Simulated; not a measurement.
**BaCaSe2: a single-point run**

Wanted: a converged single-point run for BaCaSe2, and a check of what comes out. The structure is shown as the input types it. The cell is built on a prototype (ordering on rocksalt) and needn't be the phase found in nature.

Method: density functional or hybrid calculation with the settings of its input, plane waves (as first typed).

4 further runs of the same task are left out: 1 for a known fault of the program, 2 that didn't finish, 1 set aside as unsound or not needed.

## 1. The system as given

Symmetry: R-3m, No. 166, trigonal system. Conventional cell: a = 4.442 Å, b = 4.442 Å, c = 21.889 Å, α = 90.00°, β = 90.00°, γ = 120.00°. Ca (site symmetry -3m) is surrounded by 6 Se at 3.04 Å. Around Ba (site symmetry -3m) lie 6 Se at 3.26 Å. Around Se (site symmetry 3m) lie 3 Ca at 3.04 Å and 3 Ba at 3.26 Å.

The input asks for a charge of -2 e on the cell.

Structure file:

```cif
data_structure
_symmetry_space_group_name_H-M 'R-3m:H'
_symmetry_Int_Tables_number 166
_cell_length_a 4.4416
_cell_length_b 4.4416
_cell_length_c 21.8890
_cell_angle_alpha 90.000
_cell_angle_beta 90.000
_cell_angle_gamma 120.000
_cell_volume 373.96
loop_
_atom_site_label
_atom_site_type_symbol
_atom_site_symmetry_multiplicity
_atom_site_Wyckoff_symbol
_atom_site_fract_x
_atom_site_fract_y
_atom_site_fract_z
_atom_site_occupancy
Ca1 Ca 3 a 0.00000 0.00000 0.00000 1
Ba1 Ba 3 b 0.33333 0.66667 0.16667 1
Se1 Se 6 c 0.00000 0.00000 0.25880 1
```

## 2. The run

input.yaml reads:

```yaml
crystal:
  lattice:
    - [2.2207756319, 1.2821654089, 7.2963255843]
    - [-2.2207756319, 1.2821654089, 7.2963255843]
    - [0.0, -2.5643308177, 7.2963255843]
  atoms:
    - { symbol: Ca, position: [1.0, 0.0, 0.0] }
    - { symbol: Ba, position: [0.5, 0.5, 0.5] }
    - { symbol: Se, position: [0.2587972491, 0.2587972491, 0.2587972491] }
    - { symbol: Se, position: [0.7412027509, 0.7412027509, 0.7412027509] }
kpoints:
  mp_grid: { grid: [4, 4, 4] }
hamiltonian:
  xc: pbe
scf:
  occupations: { method: fixed }
  n_extra_bands: 5
  max_iter: 99
output:
  forces: true
  stress: true
  eigenvalues: true
total_charge: -2
```

Started as:

```console
$ dft run input.yaml --threads 4 --pin off --max-ram 3686MiB --backend cpu --events-out ev --progress --plain --runs-dir out
```

What happens when this is run?

The run converged and reported no error, with warnings (band overlap at count, metallic iterate). Convergence says nothing about whether the input makes sense.

The suspect setting: total_charge is -2. The typed charge changes the electron count, so this is no longer the system that was meant.

Run again and compare: delete total_charge (the default then holds).

Of two timed runs behind this (inputs of 4 atoms), the shorter took 1.4 s of wall time and the longer 1.7 s, on 4 threads (processor not recorded). Among them: PBE single point, 1.4 s. The program was a development build.
